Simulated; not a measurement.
**Zn3CdSe4: lattice vibrations and screening**

This session takes Zn3CdSe4 and sets out to relax the cell, relax to small forces and stress and compute the phonons at Γ and, if it has a gap, its response to an electric field.

Computed with an electronic-structure code (DFT PBEsol, scalar-relativistic, plane waves, PAW, unless a step's input says otherwise).

## (1) Starting point

It takes space group P-43m (No. 215, cubic). The conventional cell has a = 5.786 Å, b = 5.786 Å, c = 5.786 Å, α = 90.00°, β = 90.00°, γ = 90.00°. Cd (site symmetry -43m) has 4 Se at 2.51 Å as nearest neighbours. Around Zn (site symmetry -42m) lie 4 Se at 2.51 Å. Se (site symmetry 3m) has 1 Cd at 2.51 Å and 3 Zn at 2.51 Å as nearest neighbours.

Coordinates:

```xyz
8
Lattice="5.7858 0.0000 0.0000 0.0000 -5.7858 0.0000 0.0000 0.0000 -5.7858" Properties=species:S:1:pos:R:3 pbc="T T T"
Cd    0.0000   -2.8929   -2.8929
Zn    2.8929    0.0000   -2.8929
Zn    2.8929   -2.8929    0.0000
Zn    0.0000    0.0000    0.0000
Se    1.4465   -1.4465   -1.4465
Se    4.3394   -4.3394   -1.4465
Se    4.3394   -1.4465   -4.3394
Se    1.4465   -4.3394   -4.3394
```

## (2) Quick check of gap, pressure and forces

input.yaml reads:

```yaml
crystal:
  lattice:
    - [5.7858356, 0.0, 0.0]
    - [0.0, -5.7858356, 0.0]
    - [0.0, 0.0, -5.7858356]
  atoms:
    - { symbol: Cd, position: [0.0, 0.5, 0.5] }
    - { symbol: Zn, position: [0.5, 0.0, 0.5] }
    - { symbol: Zn, position: [0.5, 0.5, 0.0] }
    - { symbol: Zn, position: [0.0, 0.0, 0.0] }
    - { symbol: Se, position: [0.25, 0.25, 0.25] }
    - { symbol: Se, position: [0.75, 0.75, 0.25] }
    - { symbol: Se, position: [0.75, 0.25, 0.75] }
    - { symbol: Se, position: [0.25, 0.75, 0.75] }
basis:
  ecutwfc: 420
kpoints:
  mp_grid: { grid: [4, 4, 4] }
hamiltonian:
  xc: pbesol
scf:
  occupations: { method: gaussian, width: 0.1 }
output:
  forces: true
  stress: true
  eigenvalues: true
```

The run is started by

```
$ dft run input.yaml --threads 2 --pin off --max-ram 5120MiB --backend cpu --events-out ev --progress --plain --runs-dir out
```

The program printed, cut to the lines that bear on the results:

```text
Warning: RAYON_NUM_THREADS=2 ignored (pool sized by the plan → 2); use --threads N
[...]
Pseudopotentials: kind: paw
Pseudopotential: Cd, paw, valence charge 20, recommended cutoff 420 eV (normal), Cd.paw
Pseudopotential: Zn, paw, valence charge 12, recommended cutoff 420 eV (normal), Zn.paw
Pseudopotential: Se, paw, valence charge 16, recommended cutoff 420 eV (normal), Se.paw
Functional definition: PBEsol
[...]
Crystal: 8 atoms, lattice volume = 193.686 Å³
Basis set: ecut = 420 eV, 3791 PW (Γ), exchange–correlation on 80×80×80 points (8 copies of the dense FFT grid, shifted against one another)
Bands: 72, of which v1, the nominal top of the filled ones, is band 60 counted from 1 (59 counted from 0)
[...]
E sigma→0 (E₀):  -39728.385187 eV
Fermi energy:    7.254301 eV
[...]
--- Forces (eV/Å), atoms counted from 1 ---
  atom   1  Cd    -0.00000000    -0.00000000     0.00000000
  atom   2  Zn    -0.00000000    -0.00000000     0.00000000
  atom   3  Zn    -0.00000000    -0.00000000     0.00000000
  atom   4  Zn    -0.00000000    -0.00000000     0.00000000
  atom   5  Se     0.73938217     0.73938217     0.73938217
  atom   6  Se    -0.73938217    -0.73938217     0.73938217
  atom   7  Se    -0.73938217     0.73938217    -0.73938217
  atom   8  Se     0.73938217    -0.73938217    -0.73938217
[...]
--- Stress (GPa, compression-positive) ---
       -0.542032       0.000000      -0.000000
        0.000000      -0.542032      -0.000000
        0.000000      -0.000000      -0.542032
  P = ⅓ Tr σ = -0.5420 GPa (-5.420 kbar)
--- Band table (eV; the first three rows and the last of 10) ---
[...]
```

Run time: 13 s. Hardware: 2 threads of Intel Xeon at 2.50GHz (Skylake/Cascade Lake), shared host; peak memory 0.53 GiB.

The probe gives pressure -0.5 GPa, largest force 1.28 eV/Å, gap on this mesh 0.89 eV. With stress or forces this large, a rough relaxation on a coarse mesh goes ahead of the careful one.

## (3) Coarse relaxation

input.yaml, as its differences from that of step 2:

```diff
@@ -26 +26,6 @@
   eigenvalues: true
+relax:
+  adjacent_minimum: "off"
+  f_tol: 0.05
+  max_steps: 80
+  cell: { stress_tol: 0.5 }
```

The run is started by

```
$ dft run input.yaml --threads 2 --pin off --max-ram 5120MiB --backend cpu --events-out ev --progress --plain --runs-dir out
```

The program printed:

```text
Warning: RAYON_NUM_THREADS=2 ignored (pool sized by the plan → 2); use --threads N
Engine: dft, x86_64-unknown-linux-gnu
Pseudopotentials: kind: paw
Pseudopotential: Cd, paw, valence charge 20, recommended cutoff 420 eV (normal), Cd.paw
Pseudopotential: Zn, paw, valence charge 12, recommended cutoff 420 eV (normal), Zn.paw
Pseudopotential: Se, paw, valence charge 16, recommended cutoff 420 eV (normal), Se.paw
Functional definition: PBEsol
  exchange = pbesol_x
  correlation = pbesol_c
Crystal: 8 atoms, lattice volume = 193.686 Å³
Basis set: ecut = 420 eV, 3791 PW (Γ), exchange–correlation on 80×80×80 points (8 copies of the dense FFT grid, shifted against one another)
Bands: 72, of which v1, the nominal top of the filled ones, is band 60 counted from 1 (59 counted from 0)
Symmetry: 24 space group operations
Space group: P-43m (ITA 215), of the structure as read, at distance tolerance 5.8e-5 Å
k-points: 10 of 64 (time reversal used)
Non-local potential: Cd, projectors of the file, l = 0: 3, l = 1: 2, l = 2: 2, l = 3: 1
Non-local potential: Zn, projectors of the file, l = 0: 2, l = 1: 2, l = 2: 3, l = 3: 1
Non-local potential: Se, projectors of the file, l = 0: 2, l = 1: 2, l = 2: 3, l = 3: 1
PAW form: soft (Blöchl's): semilocal exchange-correlation on the pseudo side does not see the compensation charge
PAW frozen core: Cd, regenerated for the run's functional, and the local potential with it (the file was generated under x = pbe(κ = 0.804, μ = 0.2195149727645171), c = pbe(β = 0.06672455060314922))
PAW frozen core: Zn, regenerated for the run's functional, and the local potential with it (the file was generated under x = pbe(κ = 0.804, μ = 0.2195149727645171), c = pbe(β = 0.06672455060314922))
PAW frozen core: Se, regenerated for the run's functional, and the local potential with it (the file was generated under x = pbe(κ = 0.804, μ = 0.2195149727645171), c = pbe(β = 0.06672455060314922))
PAW one-centre angular grid: Cd, 590 points (default); XC on 64 Gauss nodes
PAW one-centre angular grid: Zn, 590 points (default); XC on 64 Gauss nodes
PAW one-centre angular grid: Se, 590 points (default); XC on 64 Gauss nodes
Initial density: superposition of atomic densities (neutral atoms: chi_scale 0, normalization atom), corrected by the library's trained network
Initial wavefunctions: pseudopotential atomic-orbital guess
Functional: x = pbesol(κ = 0.804, μ = 0.12345679012345678), c = pbesol(β = 0.046)
SCF iter   1: F=—  HF=-39728.393415 eV  |F-HF|=—  |Δ(HF+E_count)|=         —  Δρ=3.76e-3  dr2=3.07e-2  ethr=1.77e-3  ⟨swp⟩=6.7  Hψ=2587  notcnv=0
preconditioner: auto → Resta (q_TF=auto, 2.519 Å⁻¹)  ε∞=5.2  [insulator: Δε(μ)=0.855 eV  Ē_g=11.064 eV  σ=0.100 eV  W_gap=1.00  n_scr=56 (ndim 8)  ℏωp=22.6 eV  f_vac=0.143  D(μ)=0.00/eV (n_scr^D=0)  ε∞_Penn≈5.2]
SCF iter   2: F=—  HF=-39728.386236 eV  |F-HF|=—  |Δ(HF+E_count)|=   7.18e-3  Δρ=1.46e-3  dr2=6.95e-3  ethr=2.56e-5  ⟨swp⟩=2.0  Hψ=1181  notcnv=0
SCF iter   3: F=—  HF=-39728.385176 eV  |F-HF|=—  |Δ(HF+E_count)|=   1.06e-3  Δρ=9.22e-4  dr2=1.70e-3  ethr=5.80e-6  ⟨swp⟩=2.0  Hψ=928  notcnv=0
SCF iter   4: F=—  HF=-39728.385012 eV  |F-HF|=—  |Δ(HF+E_count)|=   1.63e-4  Δρ=3.74e-4  dr2=2.64e-4  ethr=1.41e-6  ⟨swp⟩=2.0  Hψ=935  notcnv=0
SCF iter   5: F=—  HF=-39728.385117 eV  |F-HF|=—  |Δ(HF+E_count)|=   1.04e-4  Δρ=1.51e-4  dr2=6.03e-5  ethr=2.20e-7  ⟨swp⟩=2.0  Hψ=967  notcnv=0
SCF iter   6: F=—  HF=-39728.385183 eV  |F-HF|=—  |Δ(HF+E_count)|=   6.61e-5  Δρ=4.00e-5  dr2=2.95e-6  ethr=5.03e-8  ⟨swp⟩=2.0  Hψ=1005  notcnv=0
SCF iter   7: F=—  HF=-39728.385186 eV  |F-HF|=—  |Δ(HF+E_count)|=   3.75e-6  Δρ=1.62e-5  dr2=4.49e-7  ethr=2.46e-9  ⟨swp⟩=2.0  Hψ=1250  notcnv=0
SCF iter   8: F=-39728.385187 eV  HF=-39728.385187 eV  |F-HF|=5.11e-8  |Δ(HF+E_count)|=   4.39e-7  Δρ=4.46e-6  dr2=3.08e-8  ethr=8.33e-11  ⟨swp⟩=8.6  Hψ=3294  notcnv=0
SCF 1 converged in 8 iterations: F = -39728.385187 eV  dr2 = 3.08e-8
relax step   1: F+E_penalty+E_count = -39728.38518692 eV  Δ(F+E_penalty+E_count) = +0.000e0 eV  max|allowed force component| = 7.394e-1 eV/Å  Δτ_max = 0.0000 Å  P = -0.542 GPa  Ω = 193.686 Å³  (8 SCF iters, dr2 threshold 1.00e-7 eV, accepted)
Crystal: 8 atoms, lattice volume = 192.008 Å³
Basis set: ecut = 420 eV, 3743 PW (Γ), exchange–correlation on 80×80×80 points (8 copies of the dense FFT grid, shifted against one another)
Initial density: handed on by an earlier stage of this run
Initial wavefunctions: those handed on with the density
iter 1 solved again at ethr=1.36e-4 eV; its pass at ethr=3.10e-3 eV (dr2=1.63e-1 eV) is discarded
SCF iter   1: F=—  HF=-39728.712606 eV  |F-HF|=—  |Δ(HF+E_count)|=         —  Δρ=9.80e-3  dr2=1.65e-1  ethr=1.36e-4  ⟨swp⟩=1.2  Hψ=2956  notcnv=0
preconditioner: auto → Resta (q_TF=auto, 2.523 Å⁻¹)  ε∞=5.2  [insulator: Δε(μ)=0.917 eV  Ē_g=11.112 eV  σ=0.100 eV  W_gap=1.00  n_scr=56 (ndim 8)  ℏωp=22.7 eV  f_vac=0.128  D(μ)=0.00/eV (n_scr^D=0)  ε∞_Penn≈5.2]
SCF iter   2: F=—  HF=-39728.663711 eV  |F-HF|=—  |Δ(HF+E_count)|=   4.89e-2  Δρ=4.46e-3  dr2=2.95e-2  ethr=1.36e-4  ⟨swp⟩=2.0  Hψ=947  notcnv=0
SCF iter   3: F=—  HF=-39728.656291 eV  |F-HF|=—  |Δ(HF+E_count)|=   7.42e-3  Δρ=1.41e-3  dr2=2.12e-3  ethr=2.45e-5  ⟨swp⟩=2.0  Hψ=1360  notcnv=0  defer=58
SCF iter   4: F=—  HF=-39728.655917 eV  |F-HF|=—  |Δ(HF+E_count)|=   3.74e-4  Δρ=6.08e-4  dr2=4.86e-4  ethr=1.77e-6  ⟨swp⟩=2.0  Hψ=924  notcnv=0  defer=58
SCF iter   5: F=—  HF=-39728.656098 eV  |F-HF|=—  |Δ(HF+E_count)|=   1.80e-4  Δρ=2.73e-4  dr2=1.02e-4  ethr=4.05e-7  ⟨swp⟩=2.0  Hψ=974  notcnv=0  defer=58
SCF iter   6: F=—  HF=-39728.656116 eV  |F-HF|=—  |Δ(HF+E_count)|=   1.87e-5  Δρ=6.55e-5  dr2=9.49e-6  ethr=8.53e-8  ⟨swp⟩=2.0  Hψ=1244  notcnv=0  defer=58
SCF iter   7: F=-39728.656122 eV  HF=-39728.656122 eV  |F-HF|=1.97e-7  |Δ(HF+E_count)|=   5.24e-6  Δρ=1.49e-5  dr2=5.54e-7  ethr=6.67e-10  ⟨swp⟩=8.2  Hψ=3322  notcnv=0
SCF 2 converged in 7 iterations: F = -39728.656122 eV  dr2 = 5.54e-7
relax step   2: F+E_penalty+E_count = -39728.65612173 eV  Δ(F+E_penalty+E_count) = -2.709e-1 eV  max|allowed force component| = 1.498e-1 eV/Å  Δτ_max = 0.1384 Å  P = -0.778 GPa  Ω = 192.008 Å³  energy of the carried Pulay correction = +4.375e-4 eV  (7 SCF iters, dr2 threshold 8.00e-7 eV, accepted)
Crystal: 8 atoms, lattice volume = 190.260 Å³
iter 1 solved again at ethr=3.18e-6 eV; its pass at ethr=3.10e-3 eV (dr2=3.82e-3 eV) is discarded
SCF iter   1: F=—  HF=-39728.676385 eV  |F-HF|=—  |Δ(HF+E_count)|=         —  Δρ=1.54e-3  dr2=3.94e-3  ethr=3.18e-6  ⟨swp⟩=2.0  Hψ=3020  notcnv=0
preconditioner: auto → Resta (q_TF=auto, 2.527 Å⁻¹)  ε∞=5.2  [insulator: Δε(μ)=0.969 eV  Ē_g=11.163 eV  σ=0.100 eV  W_gap=1.00  n_scr=56 (ndim 8)  ℏωp=22.8 eV  f_vac=0.126  D(μ)=0.00/eV (n_scr^D=0)  ε∞_Penn≈5.2]
SCF iter   2: F=—  HF=-39728.675202 eV  |F-HF|=—  |Δ(HF+E_count)|=   1.18e-3  Δρ=7.19e-4  dr2=7.39e-4  ethr=3.18e-6  ⟨swp⟩=2.0  Hψ=831  notcnv=0
SCF iter   3: F=—  HF=-39728.675093 eV  |F-HF|=—  |Δ(HF+E_count)|=   1.08e-4  Δρ=2.24e-4  dr2=6.67e-5  ethr=6.16e-7  ⟨swp⟩=2.0  Hψ=1208  notcnv=0
SCF iter   4: F=—  HF=-39728.675075 eV  |F-HF|=—  |Δ(HF+E_count)|=   1.85e-5  Δρ=1.06e-4  dr2=1.63e-5  ethr=5.56e-8  ⟨swp⟩=2.0  Hψ=990  notcnv=0
SCF iter   5: F=—  HF=-39728.675082 eV  |F-HF|=—  |Δ(HF+E_count)|=   6.78e-6  Δρ=3.39e-5  dr2=2.28e-6  ethr=1.36e-8  ⟨swp⟩=2.0  Hψ=990  notcnv=0
SCF iter   6: F=-39728.675083 eV  HF=-39728.675083 eV  |F-HF|=2.09e-7  |Δ(HF+E_count)|=   8.57e-7  Δρ=1.04e-5  dr2=3.34e-7  ethr=6.67e-10  ⟨swp⟩=5.7  Hψ=3016  notcnv=0
SCF 3 converged in 6 iterations: F = -39728.675083 eV  dr2 = 3.34e-7
relax step   3: F+E_penalty+E_count = -39728.67508275 eV  Δ(F+E_penalty+E_count) = -1.896e-2 eV  max|allowed force component| = 2.402e-2 eV/Å  Δτ_max = 0.0215 Å  P = -0.213 GPa  Ω = 190.260 Å³  energy of the carried Pulay correction = +8.970e-4 eV  (6 SCF iters, dr2 threshold 8.00e-7 eV, accepted)
Initial wavefunctions: pseudopotential atomic-orbital guess (no wavefunctions were taken with the density)
iter 1 solved again at ethr=1.63e-7 eV; its pass at ethr=3.10e-3 eV (dr2=1.96e-4 eV) is discarded
SCF iter   1: F=—  HF=-39728.674075 eV  |F-HF|=—  |Δ(HF+E_count)|=         —  Δρ=2.76e-5  dr2=6.07e-7  ethr=1.63e-7  ⟨swp⟩=3.0  Hψ=4376  notcnv=0
preconditioner: auto → Resta (q_TF=auto, 2.527 Å⁻¹)  ε∞=5.2  [insulator: Δε(μ)=0.969 eV  Ē_g=11.158 eV  σ=0.100 eV  W_gap=1.00  n_scr=56 (ndim 8)  ℏωp=22.8 eV  f_vac=0.128  D(μ)=0.00/eV (n_scr^D=0)  ε∞_Penn≈5.2]
SCF iter   2: F=—  HF=-39728.674124 eV  |F-HF|=—  |Δ(HF+E_count)|=   4.91e-5  Δρ=3.14e-5  dr2=9.29e-7  ethr=5.06e-10  ⟨swp⟩=2.0  Hψ=1316  notcnv=0
SCF iter   3: F=—  HF=-39728.674124 eV  |F-HF|=—  |Δ(HF+E_count)|=   8.50e-8  Δρ=7.57e-6  dr2=8.76e-8  ethr=5.06e-10  ⟨swp⟩=2.0  Hψ=950  notcnv=0
SCF iter   4: F=—  HF=-39728.674124 eV  |F-HF|=—  |Δ(HF+E_count)|=   1.39e-8  Δρ=2.15e-6  dr2=1.62e-8  ethr=7.30e-11  ⟨swp⟩=2.0  Hψ=990  notcnv=0
SCF iter   5: F=-39728.674124 eV  HF=-39728.674124 eV  |F-HF|=6.24e-9  |Δ(HF+E_count)|=   1.23e-8  Δρ=1.57e-6  dr2=7.11e-9  ethr=6.67e-12  ⟨swp⟩=6.4  Hψ=2889  notcnv=0
SCF 4 converged in 5 iterations: F = -39728.674124 eV  dr2 = 7.11e-9
relax step   4: F+E_penalty+E_count = -39728.67412427 eV  Δ(F+E_penalty+E_count) = +9.585e-4 eV  max|allowed force component| = 2.402e-2 eV/Å  Δτ_max = 0.0000 Å  P = -0.211 GPa  Ω = 190.260 Å³  stress off target by 2.11e-1 GPa  SCF on the basis re-selected at this cell (its energy is not comparable with the rows above)  (5 SCF iters)
basis re-selected at this cell: Δ(F+E_penalty+E_count) = +9.585e-4 eV, ΔP = +0.002 GPa vs the last step (what re-selecting the basis moved, of the pressure what is left beyond the Pulay correction that the steps carried, after the strain that the cell walked since its last selection, with what the two solves' SCF thresholds leave and, on support functions, any second-order correction that the steps lacked; it is no measure of the basis error at this ecutwfc). This SCF's stress stands 2.11e-1 GPa from its target on what of the cell is left free (relax.cell.stress_tol is 5.00e-1 GPa) and its largest allowed force component is 2.40e-2 eV/Å (relax.f_tol is 5.00e-2 eV/Å): within both
SCF converged after 5 iterations
Free energy (F): -39728.674124 eV
Harris-Foulkes:  -39728.674124 eV  (|F-HF|=6.24e-9)
Internal energy: -39728.674124 eV  (E = F + TS)
E sigma→0 (E₀):  -39728.674124 eV
Fermi energy:    7.516896 eV
--- Per-component energies (eV) ---
  E_band       = -2034.948122
  E_kinetic    = 1374.346164
  E_local      = -19468.229625  (includes V_loc(G=0)·N_el)
  E_nonlocal   = -487.677797
  E_hartree    = 9087.616235
  E_xc         = -995.663938
  E_vxc        = -770.828030  (∫ρ·V_xc dr)
  E_paw        = -16858.712236  (= ΣΔE_a)
  E_vpaw       = -857.782428  (= ΣTr[D̂ρ^β])
  E_aug_tail   = -0.003313  (compensation charges beyond the density's cutoff)
  E_ewald      = -12387.117440
  E_core_change = 6.767826  (= ΣΔE_core)
  E_smearing   = -0.000000  (= −TS)
  E_closure    = 0.000000  (closes the sum)
  Σ components = -39728.674124   (vs F -39728.674124, Δ=0.00e0)
--- Forces (eV/Å), atoms counted from 1 ---
  atom   1  Cd     0.00000000    -0.00000000     0.00000000
  atom   2  Zn     0.00000000    -0.00000000     0.00000000
  atom   3  Zn     0.00000000    -0.00000000    -0.00000000
  atom   4  Zn     0.00000000    -0.00000000     0.00000000
  atom   5  Se    -0.02402153    -0.02402153    -0.02402153
  atom   6  Se     0.02402153     0.02402153    -0.02402153
  atom   7  Se     0.02402153    -0.02402153     0.02402153
  atom   8  Se    -0.02402153     0.02402153     0.02402153
  max |Σ_I F_I| component: 3.82e-17 eV/Å
--- Stress (GPa, compression-positive) ---
       -0.211294      -0.000000      -0.000000
       -0.000000      -0.211294       0.000000
       -0.000000       0.000000      -0.211294
  P = ⅓ Tr σ = -0.2113 GPa (-2.113 kbar)
--- Band table (eV; the first three rows and the last of 10) ---
  k-point 0: bands = ["-94.5203", "-55.6200", "-55.6200", "-55.6200", "-39.8513", "-39.8513", "-39.8511", "-39.8511", "-39.8511", "-39.8509", "-39.8509", "-39.8509", "-39.8411", "-39.8407", "-39.8407", "-39.8407", "-39.8402", "-39.8402", "-39.8401", "-39.8401", "-39.8401", "-39.8399", "-39.8399", "-39.8399", "-6.1479", "-5.1983", "-5.1983", "-5.1983", "-0.6631", "-0.6631", "-0.6631", "-0.6487", "-0.6487", "0.5119", "0.5537", "0.5537", "0.5537", "0.6679", "0.6679", "0.6944", "0.6944", "0.6944", "0.8553", "0.8553", "0.8686", "0.9575", "0.9575", "0.9575", "2.1732", "2.1732", "2.7276", "4.8382", "4.8382", "4.8382", "4.9171", "4.9171", "4.9171", "7.0269", "7.0269", "7.0269", "7.9957", "9.9345", "9.9345", "9.9345", "10.1957", "10.6510", "10.6510", "12.8493", "12.8493", "12.8493", "16.7442", "16.9478"]
  k-point 1: bands = ["-94.5203", "-55.6200", "-55.6200", "-55.6200", "-39.8513", "-39.8513", "-39.8511", "-39.8511", "-39.8511", "-39.8510", "-39.8509", "-39.8509", "-39.8410", "-39.8407", "-39.8407", "-39.8407", "-39.8402", "-39.8401", "-39.8401", "-39.8401", "-39.8401", "-39.8399", "-39.8399", "-39.8399", "-6.0290", "-5.3480", "-5.1971", "-5.1971", "-0.7193", "-0.6595", "-0.6595", "-0.6365", "-0.6245", "0.5225", "0.5569", "0.5569", "0.5939", "0.6352", "0.6591", "0.6627", "0.6627", "0.7369", "0.8296", "0.8504", "0.8537", "0.8564", "1.0057", "1.0057", "2.1868", "2.5002", "3.0552", "4.5634", "4.5987", "4.5987", "4.6154", "5.1507", "5.1507", "5.7093", "6.6488", "6.6488", "9.4286", "10.1726", "10.6200", "10.7644", "10.7644", "11.2898", "11.3897", "12.0908", "13.4825", "13.4825", "15.6580", "15.8779"]
  k-point 2: bands = ["-94.5203", "-55.6200", "-55.6200", "-55.6200", "-39.8512", "-39.8512", "-39.8512", "-39.8511", "-39.8511", "-39.8511", "-39.8510", "-39.8510", "-39.8409", "-39.8408", "-39.8407", "-39.8407", "-39.8402", "-39.8402", "-39.8401", "-39.8401", "-39.8401", "-39.8400", "-39.8399", "-39.8399", "-5.7913", "-5.6162", "-5.1960", "-5.1960", "-0.7639", "-0.6559", "-0.6559", "-0.6243", "-0.6080", "0.5255", "0.5615", "0.5683", "0.5683", "0.6254", "0.6254", "0.6560", "0.6996", "0.7791", "0.8034", "0.8036", "0.8127", "0.8550", "1.0539", "1.0539", "2.2025", "2.6786", "4.0395", "4.1960", "4.3728", "4.3728", "4.4028", "4.4087", "5.6784", "5.6784", "5.9962", "5.9962", "10.5979", "10.7282", "10.9654", "11.0791", "12.2968", "12.2968", "12.4043", "12.5378", "13.7103", "13.7103", "14.5540", "14.6618"]
  k-point 9: bands = ["-94.5203", "-55.6199", "-55.6199", "-55.6199", "-39.8511", "-39.8511", "-39.8511", "-39.8511", "-39.8511", "-39.8511", "-39.8510", "-39.8510", "-39.8409", "-39.8407", "-39.8407", "-39.8407", "-39.8402", "-39.8402", "-39.8401", "-39.8401", "-39.8401", "-39.8399", "-39.8399", "-39.8399", "-5.4511", "-5.4511", "-5.4511", "-5.3975", "-0.6609", "-0.6609", "-0.6609", "-0.5923", "-0.5923", "0.5298", "0.5298", "0.5298", "0.6258", "0.6258", "0.8011", "0.8011", "0.8011", "0.8404", "0.8404", "0.8404", "0.9086", "0.9086", "0.9086", "0.9489", "1.8552", "1.8552", "1.8552", "2.1439", "5.9279", "5.9279", "6.1377", "6.1377", "6.1377", "6.3779", "6.3779", "6.3779", "9.3794", "9.3794", "9.3794", "9.5732", "13.1199", "13.1199", "13.1199", "13.4308", "13.4308", "13.4308", "13.6252", "13.6252"]
--- Relaxed structure (3 steps of the walk, 3 accepted, 1 SCFs on fresh bases) ---
  F+E_penalty+E_count = -39728.67412427 eV   max|allowed force component| = 2.402e-2 eV/Å   (the final SCF, on the basis selected at the relaxed cell)
  cell:  # Å, volume = 190.2601 Å³
    - [5.751518717408775, 1.6370404527291505e-33, -5.3926038442842604e-33]
    - [1.4444474582904269e-33, -5.751518717408775, 7.896312771987666e-33]
    - [7.703719777548943e-33, 5.841987497974616e-33, -5.751518717408775]
  atoms:
    - { symbol: Cd, position: [6.371227323587847e-19, 0.49999999999999994, 0.49999999999999994] }
    - { symbol: Zn, position: [0.49999999999999994, 3.74778077858103e-20, 0.49999999999999994] }
    - { symbol: Zn, position: [0.49999999999999994, 0.49999999999999994, 5.325916814884227e-34] }
    - { symbol: Zn, position: [6.371227323587813e-19, 3.7477807785810633e-20, -3.772524410542993e-34] }
    - { symbol: Se, position: [0.26166345419035375, 0.2383365458096462, 0.2383365458096462] }
    - { symbol: Se, position: [0.7383365458096464, 0.7616634541903536, 0.2383365458096462] }
    - { symbol: Se, position: [0.7383365458096464, 0.2383365458096462, 0.7616634541903536] }
    - { symbol: Se, position: [0.26166345419035375, 0.7616634541903536, 0.7616634541903536] }
```

Run time: 51 s. Hardware: 2 threads of Intel Xeon at 2.50GHz (Skylake/Cascade Lake), shared host; peak memory 0.56 GiB.

Step by step:

| step | energy from step 1 (eV/cell) | largest force component (eV/Å) | pressure (GPa) | volume (Å³) |
| --- | --- | --- | --- | --- |
| 1 | 0.0000 | 0.7394 | -0.54 | 193.69 |
| 2 | -0.2709 | 0.1498 | -0.78 | 192.01 |
| 3 | -0.2899 | 0.0240 | -0.21 | 190.26 |
| 4 | -0.2889 | 0.0240 | -0.21 | 190.26 |

Step 1 is the start. Step 4 repeats the geometry before it on a plane-wave basis chosen anew for that cell, so its energy need not be comparable with the rows above.

|  | before | after | change |
| --- | --- | --- | --- |
| a (Å) | 5.786 | 5.752 | -0.6 % |
| b (Å) | 5.786 | 5.752 | -0.6 % |
| c (Å) | 5.786 | 5.752 | -0.6 % |
| volume (Å³/atom) | 24.21 | 23.78 | -1.8 % |
| shortest distance (Å) | 2.505 | 2.454 | -2.0 % |
| space group (0.01 Å) | P-43m | P-43m | same |

The run keeps the 24 symmetry operations of the start, so it could not have lowered the symmetry.

(Part 1 of 3 ends here.)
